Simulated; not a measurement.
# CaNb3: one candidate structure, part 2 of 2

Where does CaNb3 go from the start given, TiAl3 (D0_22) type (I4/mmm, No. 139)?

DFT PBE, scalar-relativistic, plane waves, PAW. The steps go on from the part before.

**4. Relaxing cell and atoms**

Contents of input.yaml:

```yaml
crystal:
  lattice:
    - [-2.3983925669, 2.3983925669, 3.5309426824]
    - [2.3983925669, -2.3983925669, 3.5309426824]
    - [2.3983925669, 2.3983925669, -3.5309426824]
  atoms:
    - { symbol: Ca, position: [0.0, 0.0, 0.0] }
    - { symbol: Nb, position: [0.5, 0.5, 0.0] }
    - { symbol: Nb, position: [0.25, 0.75, 0.5] }
    - { symbol: Nb, position: [0.75, 0.25, 0.5] }
basis:
  ecutwfc: 420
kpoints:
  mp_grid: { grid: [14, 14, 14] }
hamiltonian:
  xc: pbe
scf:
  occupations: { method: gaussian, width: 0.1 }
output:
  forces: true
  stress: true
  eigenvalues: true
relax:
  adjacent_minimum: "off"
  f_tol: 0.01
  max_steps: 80
  cell: { stress_tol: 0.05 }
```

Launch:

```console
$ dft run input.yaml --threads 1 --pin off --max-ram 2560MiB --backend cpu --events-out ev --progress --plain --runs-dir out
```

Log:

```text
Warning: RAYON_NUM_THREADS=1 ignored (pool sized by the plan → 1); use --threads N
Engine: dft, x86_64-unknown-linux-gnu
Pseudopotentials: kind: paw
Pseudopotential: Ca, paw, valence charge 10, recommended cutoff 420 eV (normal), Ca.paw
Pseudopotential: Nb, paw, valence charge 13, recommended cutoff 420 eV (normal), Nb.paw
Functional definition: PBE
  parameter kappa = 0.804
  parameter beta = 0.06672455060314922
  exchange = pbe_x(kappa = kappa, mu = beta*pi^2/3)
  correlation = pbe_c(beta = beta)
Crystal: 4 atoms, lattice volume = 81.244 Å³
Basis set: ecut = 420 eV, 1559 PW (Γ), exchange–correlation on 72×72×72 points (8 copies of the dense FFT grid, shifted against one another)
Bands: 30, of which v1, the nominal top of the filled ones, is band 25 counted from 1 (24 counted from 0)
Symmetry: 16 space group operations
Space group: I4/mmm (ITA 139), of the structure as read, at distance tolerance 4.3e-5 Å
k-points: 244 of 2744
Non-local potential: Ca, projectors of the file, l = 0: 3, l = 1: 2, l = 2: 2
Non-local potential: Nb, projectors of the file, l = 0: 3, l = 1: 2, l = 2: 2, l = 3: 1
PAW form: soft (Blöchl's): semilocal exchange-correlation on the pseudo side does not see the compensation charge
PAW one-centre angular grid: Ca, 110 points (default); XC on 64 Gauss nodes
PAW one-centre angular grid: Nb, 590 points (default); XC on 64 Gauss nodes
Initial density: superposition of atomic densities (neutral atoms: chi_scale 0, normalization atom), corrected by the library's trained network
Initial wavefunctions: pseudopotential atomic-orbital guess
Functional: x = pbe(κ = 0.804, μ = 0.2195149727645171), c = pbe(β = 0.06672455060314922)
SCF iter   1: F=—  HF=-15471.170011 eV  |F-HF|=—  |Δ(HF+E_count)|=         —  Δρ=7.17e-3  dr2=1.01e-1  ethr=1.77e-3  ⟨swp⟩=5.3  Hψ=31836  notcnv=0
preconditioner: auto → Kerker (q_TF=auto, 2.508 Å⁻¹)  [metal: Δε(μ)=0.001 eV  Ē_g=2.898 eV  σ=0.100 eV  W_gap=0.00  n_scr=14 (ndim 8)  ℏωp=17.0 eV  f_vac=0.000  D(μ)=5.93/eV (n_scr^D=60)]
SCF iter   2: F=—  HF=-15471.161240 eV  |F-HF|=—  |Δ(HF+E_count)|=   8.77e-3  Δρ=3.17e-3  dr2=1.56e-2  ethr=2.06e-4  ⟨swp⟩=1.0  Hψ=9273  notcnv=0  defer=1
SCF iter   3: F=—  HF=-15471.159347 eV  |F-HF|=—  |Δ(HF+E_count)|=   1.89e-3  Δρ=1.01e-3  dr2=1.41e-3  ethr=3.18e-5  ⟨swp⟩=2.0  Hψ=8738  notcnv=0  defer=1
SCF iter   4: F=—  HF=-15471.159023 eV  |F-HF|=—  |Δ(HF+E_count)|=   3.24e-4  Δρ=1.57e-4  dr2=1.30e-5  ethr=2.87e-6  ⟨swp⟩=2.0  Hψ=9295  notcnv=0  defer=1
SCF iter   5: F=—  HF=-15471.159024 eV  |F-HF|=—  |Δ(HF+E_count)|=   9.90e-7  Δρ=3.64e-5  dr2=1.46e-6  ethr=2.65e-8  ⟨swp⟩=2.3  Hψ=10558  notcnv=0  defer=1
SCF iter   6: F=-15471.159024 eV  HF=-15471.159024 eV  |F-HF|=4.83e-9  |Δ(HF+E_count)|=   1.12e-7  Δρ=1.01e-5  dr2=7.14e-8  ethr=2.04e-10  ⟨swp⟩=5.7  Hψ=31728  notcnv=0
SCF 1 converged in 6 iterations: F = -15471.159024 eV  dr2 = 7.14e-8
relax step   1: F+E_penalty+E_count = -15471.15902394 eV  Δ(F+E_penalty+E_count) = +0.000e0 eV  max|allowed force component| = 3.469e-18 eV/Å  Δτ_max = 0.0000 Å  P = +0.199 GPa  Ω = 81.244 Å³  (6 SCF iters, dr2 threshold 1.00e-7 eV, accepted)
Crystal: 4 atoms, lattice volume = 81.626 Å³
Basis set: ecut = 420 eV, 1567 PW (Γ), exchange–correlation on 72×72×72 points (8 copies of the dense FFT grid, shifted against one another)
Initial density: handed on by an earlier stage of this run
Initial wavefunctions: those handed on with the density
iter 1 solved again at ethr=1.79e-6 eV; its pass at ethr=3.10e-3 eV (dr2=8.75e-4 eV) is discarded
SCF iter   1: F=—  HF=-15471.162969 eV  |F-HF|=—  |Δ(HF+E_count)|=         —  Δρ=1.37e-3  dr2=8.78e-4  ethr=1.79e-6  ⟨swp⟩=2.0  Hψ=43789  notcnv=0
preconditioner: auto → Kerker (q_TF=auto, 2.506 Å⁻¹)  [metal: Δε(μ)=0.008 eV  Ē_g=2.881 eV  σ=0.100 eV  W_gap=0.05  n_scr=14 (ndim 8)  ℏωp=16.9 eV  f_vac=0.000  D(μ)=6.05/eV (n_scr^D=60)]
SCF iter   2: F=—  HF=-15471.162942 eV  |F-HF|=—  |Δ(HF+E_count)|=   2.70e-5  Δρ=8.09e-4  dr2=2.91e-4  ethr=1.79e-6  ⟨swp⟩=1.0  Hψ=7320  notcnv=0
SCF iter   3: F=—  HF=-15471.162953 eV  |F-HF|=—  |Δ(HF+E_count)|=   1.12e-5  Δρ=9.69e-5  dr2=5.19e-6  ethr=5.94e-7  ⟨swp⟩=2.1  Hψ=8555  notcnv=0
iter 4 did not close the SCF: its close was put off for the readings that it lacked (scf_convergence_deferred on its scf_iter line)
SCF iter   4: F=-15471.162954 eV  HF=-15471.162954 eV  |F-HF|=4.45e-8  |Δ(HF+E_count)|=   1.64e-6  Δρ=1.86e-5  dr2=1.54e-7  ethr=1.06e-8  ⟨swp⟩=2.5  Hψ=11777  notcnv=0
iter 5 did not close the SCF: its close was put off for the readings that it lacked (scf_convergence_deferred on its scf_iter line)
SCF iter   5: F=-15471.162954 eV  HF=-15471.162954 eV  |F-HF|=7.09e-10  |Δ(HF+E_count)|=   6.83e-8  Δρ=2.72e-6  dr2=4.37e-9  ethr=3.15e-10  ⟨swp⟩=2.1  Hψ=9509  notcnv=0
SCF iter   6: F=-15471.162954 eV  HF=-15471.162954 eV  |F-HF|=2.36e-11  |Δ(HF+E_count)|=   1.21e-9  Δρ=5.98e-7  dr2=2.70e-10  ethr=8.93e-12  ⟨swp⟩=1.1  Hψ=18241  notcnv=0
the search or the solves at the SCF's close seem to have found levels that the self-consistency loop had missed (the run counts 1). By its estimate they hold under 1e-12 electrons; where the run keeps them, the occupations were computed again with them
SCF 2 converged in 6 iterations: F = -15471.162954 eV  dr2 = 2.70e-10
relax step   2: F+E_penalty+E_count = -15471.16295442 eV  Δ(F+E_penalty+E_count) = -3.930e-3 eV  max|allowed force component| = 4.770e-18 eV/Å  Δτ_max = 0.0000 Å  P = -0.310 GPa  Ω = 81.626 Å³  energy of the carried Pulay correction = -4.831e-5 eV  (6 SCF iters, dr2 threshold 4.00e-7 eV, accepted)
Crystal: 4 atoms, lattice volume = 80.838 Å³
Basis set: ecut = 420 eV, 1575 PW (Γ), exchange–correlation on 72×72×72 points (8 copies of the dense FFT grid, shifted against one another)
iter 1 solved again at ethr=7.72e-6 eV; its pass at ethr=3.10e-3 eV (dr2=3.78e-3 eV) is discarded
SCF iter   1: F=—  HF=-15471.163982 eV  |F-HF|=—  |Δ(HF+E_count)|=         —  Δρ=2.96e-3  dr2=3.58e-3  ethr=7.72e-6  ⟨swp⟩=1.9  Hψ=43667  notcnv=0
preconditioner: auto → Kerker (q_TF=auto, 2.510 Å⁻¹)  [metal: Δε(μ)=0.003 eV  Ē_g=2.908 eV  σ=0.100 eV  W_gap=0.02  n_scr=14 (ndim 8)  ℏωp=17.0 eV  f_vac=0.000  D(μ)=5.96/eV (n_scr^D=62)]
SCF iter   2: F=—  HF=-15471.163883 eV  |F-HF|=—  |Δ(HF+E_count)|=   9.99e-5  Δρ=1.74e-3  dr2=1.22e-3  ethr=7.30e-6  ⟨swp⟩=1.0  Hψ=7320  notcnv=0
SCF iter   3: F=—  HF=-15471.163937 eV  |F-HF|=—  |Δ(HF+E_count)|=   5.45e-5  Δρ=1.89e-4  dr2=2.03e-5  ethr=2.49e-6  ⟨swp⟩=1.2  Hψ=7594  notcnv=0
SCF iter   4: F=—  HF=-15471.163940 eV  |F-HF|=—  |Δ(HF+E_count)|=   3.19e-6  Δρ=4.27e-5  dr2=9.57e-7  ethr=4.15e-8  ⟨swp⟩=2.3  Hψ=10903  notcnv=0
iter 5 did not close the SCF: its close was put off for the readings that it lacked (scf_convergence_deferred on its scf_iter line)
SCF iter   5: F=-15471.163940 eV  HF=-15471.163940 eV  |F-HF|=9.90e-9  |Δ(HF+E_count)|=   2.27e-7  Δρ=9.42e-6  dr2=5.57e-8  ethr=1.95e-9  ⟨swp⟩=2.1  Hψ=10051  notcnv=0
SCF iter   6: F=-15471.163940 eV  HF=-15471.163940 eV  |F-HF|=7.29e-10  |Δ(HF+E_count)|=   5.41e-9  Δρ=1.93e-6  dr2=3.37e-9  ethr=1.14e-10  ⟨swp⟩=2.0  Hψ=22345  notcnv=0
the search or the solves at the SCF's close seem to have found levels that the self-consistency loop had missed (the run counts 1). By its estimate they hold under 1e-12 electrons; where the run keeps them, the occupations were computed again with them
SCF 3 converged in 6 iterations: F = -15471.163940 eV  dr2 = 3.37e-9
relax step   3: F+E_penalty+E_count = -15471.16394045 eV  Δ(F+E_penalty+E_count) = -9.860e-4 eV  max|allowed force component| = 3.469e-18 eV/Å  Δτ_max = 0.0000 Å  P = +0.696 GPa  Ω = 80.838 Å³  energy of the carried Pulay correction = +5.110e-5 eV  (6 SCF iters, dr2 threshold 4.00e-7 eV, accepted)
Crystal: 4 atoms, lattice volume = 81.391 Å³
Basis set: ecut = 420 eV, 1639 PW (Γ), exchange–correlation on 72×72×72 points (8 copies of the dense FFT grid, shifted against one another)
iter 1 solved again at ethr=1.30e-6 eV; its pass at ethr=3.10e-3 eV (dr2=6.37e-4 eV) is discarded
SCF iter   1: F=—  HF=-15471.165470 eV  |F-HF|=—  |Δ(HF+E_count)|=         —  Δρ=9.67e-4  dr2=5.54e-4  ethr=1.30e-6  ⟨swp⟩=2.6  Hψ=40228  notcnv=0
preconditioner: auto → Kerker (q_TF=auto, 2.507 Å⁻¹)  [metal: Δε(μ)=0.001 eV  Ē_g=2.890 eV  σ=0.100 eV  W_gap=0.01  n_scr=14 (ndim 8)  ℏωp=17.0 eV  f_vac=0.000  D(μ)=5.99/eV (n_scr^D=58)]
SCF iter   2: F=—  HF=-15471.165422 eV  |F-HF|=—  |Δ(HF+E_count)|=   4.72e-5  Δρ=5.65e-4  dr2=1.74e-4  ethr=1.13e-6  ⟨swp⟩=1.2  Hψ=7383  notcnv=0
SCF iter   3: F=—  HF=-15471.165413 eV  |F-HF|=—  |Δ(HF+E_count)|=   9.71e-6  Δρ=7.76e-5  dr2=4.46e-6  ethr=3.55e-7  ⟨swp⟩=2.0  Hψ=8975  notcnv=0
iter 4 did not close the SCF: its close was put off for the readings that it lacked (scf_convergence_deferred on its scf_iter line)
SCF iter   4: F=-15471.165413 eV  HF=-15471.165413 eV  |F-HF|=6.33e-9  |Δ(HF+E_count)|=   2.31e-7  Δρ=1.72e-5  dr2=1.73e-7  ethr=9.09e-9  ⟨swp⟩=2.0  Hψ=9142  notcnv=0
iter 5 did not close the SCF: its close was put off for the readings that it lacked (scf_convergence_deferred on its scf_iter line)
SCF iter   5: F=-15471.165413 eV  HF=-15471.165413 eV  |F-HF|=3.86e-10  |Δ(HF+E_count)|=   3.69e-8  Δρ=3.38e-6  dr2=6.56e-9  ethr=3.52e-10  ⟨swp⟩=2.1  Hψ=9881  notcnv=0
SCF iter   6: F=-15471.165413 eV  HF=-15471.165413 eV  |F-HF|=9.46e-11  |Δ(HF+E_count)|=  7.97e-10  Δρ=7.06e-7  dr2=4.19e-10  ethr=1.34e-11  ⟨swp⟩=1.2  Hψ=21872  notcnv=0
the search or the solves at the SCF's close seem to have found levels that the self-consistency loop had missed (the run counts 1). By its estimate they hold under 1e-12 electrons; where the run keeps them, the occupations were computed again with them
SCF 4 converged in 6 iterations: F = -15471.165413 eV  dr2 = 4.19e-10
relax step   4: F+E_penalty+E_count = -15471.16541289 eV  Δ(F+E_penalty+E_count) = -1.472e-3 eV  max|allowed force component| = 2.168e-18 eV/Å  Δτ_max = 0.0000 Å  P = -0.023 GPa  Ω = 81.391 Å³  energy of the carried Pulay correction = -1.879e-5 eV  (6 SCF iters, dr2 threshold 4.00e-7 eV, accepted)
Initial wavefunctions: pseudopotential atomic-orbital guess (no wavefunctions were taken with the density)
iter 1 solved again at ethr=3.50e-7 eV; its pass at ethr=3.10e-3 eV (dr2=1.72e-4 eV) is discarded
SCF iter   1: F=—  HF=-15471.165446 eV  |F-HF|=—  |Δ(HF+E_count)|=         —  Δρ=4.65e-5  dr2=1.55e-7  ethr=3.50e-7  ⟨swp⟩=2.4  Hψ=48023  notcnv=0
eigensolver tolerance schedule: the retry pair's looser diagonalisation over-reported the residual by 1109.31 of it (diagonalisation noise at 0.14 of the residual, at the tolerance the schedule requests for it); recorded, not acted on — ethr = c·dr2/N_el stays at c = 1.0e-1
preconditioner: auto → Kerker (q_TF=auto, 2.507 Å⁻¹)  [metal: Δε(μ)=0.010 eV  Ē_g=2.890 eV  σ=0.100 eV  W_gap=0.06  n_scr=14 (ndim 8)  ℏωp=17.0 eV  f_vac=0.000  D(μ)=6.00/eV (n_scr^D=60)]
SCF iter   2: F=—  HF=-15471.165448 eV  |F-HF|=—  |Δ(HF+E_count)|=   1.56e-6  Δρ=2.39e-5  dr2=3.91e-8  ethr=3.15e-10  ⟨swp⟩=2.2  Hψ=10388  notcnv=0
SCF iter   3: F=—  HF=-15471.165448 eV  |F-HF|=—  |Δ(HF+E_count)|=   5.08e-7  Δρ=1.52e-6  dr2=4.27e-10  ethr=7.98e-11  ⟨swp⟩=2.2  Hψ=12381  notcnv=0
iter 4 did not close the SCF: its close was put off for the readings that it lacked (scf_convergence_deferred on its scf_iter line)
SCF iter   4: F=-15471.165448 eV  HF=-15471.165448 eV  |F-HF|=9.09e-12  |Δ(HF+E_count)|=  7.97e-10  Δρ=3.31e-7  dr2=2.67e-11  ethr=1.00e-12  ⟨swp⟩=2.1  Hψ=11706  notcnv=0
iter 5 did not close the SCF: its close was put off for the readings that it lacked (scf_convergence_deferred on its scf_iter line)
SCF iter   5: F=-15471.165448 eV  HF=-15471.165448 eV  |F-HF|=1.82e-12  |Δ(HF+E_count)|=  1.64e-11  Δρ=4.18e-8  dr2=7.47e-13  ethr=1.00e-12  ⟨swp⟩=1.0  Hψ=7320  notcnv=0
iter 6 did not close the SCF: its close was put off for the readings that it lacked (scf_convergence_deferred on its scf_iter line)
SCF iter   6: F=-15471.165448 eV  HF=-15471.165448 eV  |F-HF|=1.82e-12  |Δ(HF+E_count)|=  1.82e-12  Δρ=1.00e-8  dr2=1.05e-13  ethr=1.00e-12  ⟨swp⟩=1.0  Hψ=7320  notcnv=0
iter 7 did not close the SCF: its close was put off for the readings that it lacked (scf_convergence_deferred on its scf_iter line)
SCF iter   7: F=-15471.165448 eV  HF=-15471.165448 eV  |F-HF|=1.82e-12  |Δ(HF+E_count)|=  1.82e-12  Δρ=2.60e-9  dr2=7.84e-15  ethr=1.00e-12  ⟨swp⟩=1.0  Hψ=7320  notcnv=0
SCF iter   8: F=-15471.165448 eV  HF=-15471.165448 eV  |F-HF|=5.46e-12  |Δ(HF+E_count)|=  3.64e-12  Δρ=4.69e-10  dr2=2.02e-16  ethr=1.00e-12  ⟨swp⟩=1.0  Hψ=15622  notcnv=0
SCF 5 converged in 8 iterations: F = -15471.165448 eV  dr2 = 2.02e-16
relax step   5: F+E_penalty+E_count = -15471.16544837 eV  Δ(F+E_penalty+E_count) = -3.548e-5 eV  max|allowed force component| = 3.469e-18 eV/Å  Δτ_max = 0.0000 Å  P = -0.024 GPa  Ω = 81.391 Å³  stress off target by 2.60e-2 GPa  SCF on the basis re-selected at this cell (its energy is not comparable with the rows above)  (8 SCF iters)
basis re-selected at this cell: Δ(F+E_penalty+E_count) = -3.548e-5 eV, ΔP = -0.000 GPa vs the last step (what re-selecting the basis moved, of the pressure what is left beyond the Pulay correction that the steps carried, after the strain that the cell walked since its last selection, with what the two solves' SCF thresholds leave and, on support functions, any second-order correction that the steps lacked; it is no measure of the basis error at this ecutwfc). This SCF's stress stands 2.60e-2 GPa from its target on what of the cell is left free (relax.cell.stress_tol is 5.00e-2 GPa) and its largest allowed force component is 3.47e-18 eV/Å (relax.f_tol is 1.00e-2 eV/Å): within both
SCF converged after 8 iterations
Free energy (F): -15471.165448 eV
Harris-Foulkes:  -15471.165448 eV  (|F-HF|=5.46e-12)
Internal energy: -15471.135437 eV  (E = F + TS)
E sigma→0 (E₀):  -15471.150442 eV
Entropy (-TS):   -0.030012 eV (-7.503 meV/atom)
Fermi energy:    14.493887 eV
--- Per-component energies (eV) ---
  E_band       = -397.125754
  E_kinetic    = 1460.867172
  E_local      = -2948.563692  (includes V_loc(G=0)·N_el)
  E_nonlocal   = 426.272190
  E_hartree    = 930.011991
  E_xc         = -662.141078
  E_vxc        = -807.769617  (∫ρ·V_xc dr)
  E_paw        = -10079.084465  (= ΣΔE_a)
  E_vpaw       = -387.955806  (= ΣTr[D̂ρ^β])
  E_aug_tail   = 0.000016  (compensation charges beyond the density's cutoff)
  E_ewald      = -4598.497571
  E_smearing   = -0.030012  (= −TS)
  E_closure    = -0.000000  (closes the sum)
  Σ components = -15471.165448   (vs F -15471.165448, Δ=0.00e0)
--- Forces (eV/Å), atoms counted from 1 ---
  atom   1  Ca    -0.00000000     0.00000000     0.00000000
  atom   2  Nb     0.00000000     0.00000000    -0.00000000
  atom   3  Nb     0.00000000     0.00000000     0.00000000
  atom   4  Nb     0.00000000    -0.00000000     0.00000000
  max |Σ_I F_I| component: 6.31e-30 eV/Å
--- Stress (GPa, compression-positive) ---
       -0.022468       0.000000       0.000000
        0.000000      -0.022468       0.000000
        0.000000       0.000000      -0.026037
  P = ⅓ Tr σ = -0.0237 GPa (-0.237 kbar)
--- Band table (eV; the first three rows and the last of 244) ---
  k-point 0: bands = ["-40.1470", "-40.0947", "-39.6866", "-25.0990", "-16.2647", "-16.2647", "-16.2646", "-16.2440", "-16.2438", "-16.2438", "-15.6786", "-15.6786", "-15.6786", "-6.2707", "-6.2707", "-6.2707", "9.0803", "11.6828", "11.6831", "13.4690", "13.4699", "13.4699", "13.9330", "13.9332", "13.9332", "15.7986", "15.7986", "15.7996", "17.5035", "17.5049"]
  k-point 1: bands = ["-40.1455", "-40.0953", "-39.6875", "-25.0992", "-16.2909", "-16.2908", "-16.2567", "-16.2458", "-16.2212", "-16.2210", "-15.6845", "-15.6752", "-15.6751", "-6.2726", "-6.2699", "-6.2699", "9.1732", "11.7315", "11.7525", "13.3645", "13.4240", "13.4246", "13.8001", "14.0491", "14.0491", "15.7495", "15.7836", "15.7845", "17.4012", "17.5316"]
  k-point 2: bands = ["-40.1415", "-40.0968", "-39.6901", "-25.0999", "-16.3274", "-16.3272", "-16.2515", "-16.2341", "-16.1938", "-16.1936", "-15.7011", "-15.6661", "-15.6660", "-6.2773", "-6.2678", "-6.2678", "9.4448", "11.8762", "11.9455", "13.0813", "13.3631", "13.3636", "13.4199", "14.3117", "14.3120", "15.7039", "15.7490", "15.7498", "17.1027", "17.6043"]
  k-point 243: bands = ["-40.1170", "-40.1057", "-39.7063", "-25.1039", "-16.4472", "-16.4472", "-16.2872", "-16.1163", "-16.1163", "-16.1000", "-15.7956", "-15.6231", "-15.6231", "-6.2906", "-6.2555", "-6.2555", "11.5336", "11.5699", "12.0322", "12.5242", "13.4321", "13.4321", "13.4572", "14.6578", "15.1942", "15.1942", "16.4482", "16.4482", "16.4980", "16.8289"]
--- Relaxed structure (4 steps of the walk, 4 accepted, 1 SCFs on fresh bases) ---
  F+E_penalty+E_count = -15471.16544837 eV   max|allowed force component| = 3.469e-18 eV/Å   (the final SCF, on the basis selected at the relaxed cell)
  cell:  # Å, volume = 81.3907 Å³
    - [-2.432067927444407, 2.432067927444407, 3.4400371434400756]
    - [2.432067927444407, -2.432067927444407, 3.4400371434400756]
    - [2.432067927444407, 2.432067927444407, -3.4400371434400756]
  atoms:
    - { symbol: Ca, position: [-1.6420270222036007e-34, -1.471074011747615e-34, 1.2547009941723716e-35] }
    - { symbol: Nb, position: [0.5, 0.5, -3.495171692325775e-35] }
    - { symbol: Nb, position: [0.25, 0.75, 0.5] }
    - { symbol: Nb, position: [0.75, 0.25, 0.5] }
```

Wall time 60 s (1 thread of AMD EPYC 9R45 (Zen 5), shared host); peak memory 0.72 GiB.

Relaxation path:

| step | E - E(step 1) (eV/cell) | largest force component (eV/Å) | pressure (GPa) | volume (Å³) |
| --- | --- | --- | --- | --- |
| 1 | 0.0000 | 0.0000 | 0.20 | 81.24 |
| 2 | -0.0039 | 0.0000 | -0.31 | 81.63 |
| 3 | -0.0049 | 0.0000 | 0.70 | 80.84 |
| 4 | -0.0064 | 0.0000 | -0.02 | 81.39 |
| 5 | -0.0064 | 0.0000 | -0.02 | 81.39 |

Step 1 is the start. Step 5 repeats the geometry before it on a plane-wave basis chosen anew for that cell, so its energy need not be comparable with the rows above.

Lengths and angles in the start's conventional setting:

|  | before | after | change |
| --- | --- | --- | --- |
| a (Å) | 4.797 | 4.864 | +1.4 % |
| b (Å) | 4.797 | 4.864 | +1.4 % |
| c (Å) | 7.062 | 6.880 | -2.6 % |
| volume (Å³/atom) | 20.31 | 20.35 | +0.2 % |
| shortest distance (Å) | 2.978 | 2.979 | 0.0 % |
| space group (0.01 Å) | I4/mmm | Fm-3m | changed |

**5. Results**

The summary covers parts 1 to 2. Changes of volume or cell count from the first structure of part 1.

Formation energies count from the elements, computed with the same settings in runs not shown here.

| quantity | value |
| --- | --- |
| cell (conventional) | a = 6.879 Å, b = 6.879 Å, c = 6.879 Å, α = 90.00°, β = 90.00°, γ = 90.00° |
| space group | Fm-3m (No. 225) |
| volume | 20.35 Å³/atom |
| gap on the mesh | none (metal) |
| formation energy from the elements | +0.641 eV/atom |

What this shows: The structure ended in another space group than at the start: I4/mmm to Fm-3m. The formation energy of +0.64 eV/atom is positive, so the elements lie lower than this structure; another structure of the compound can lie lower.
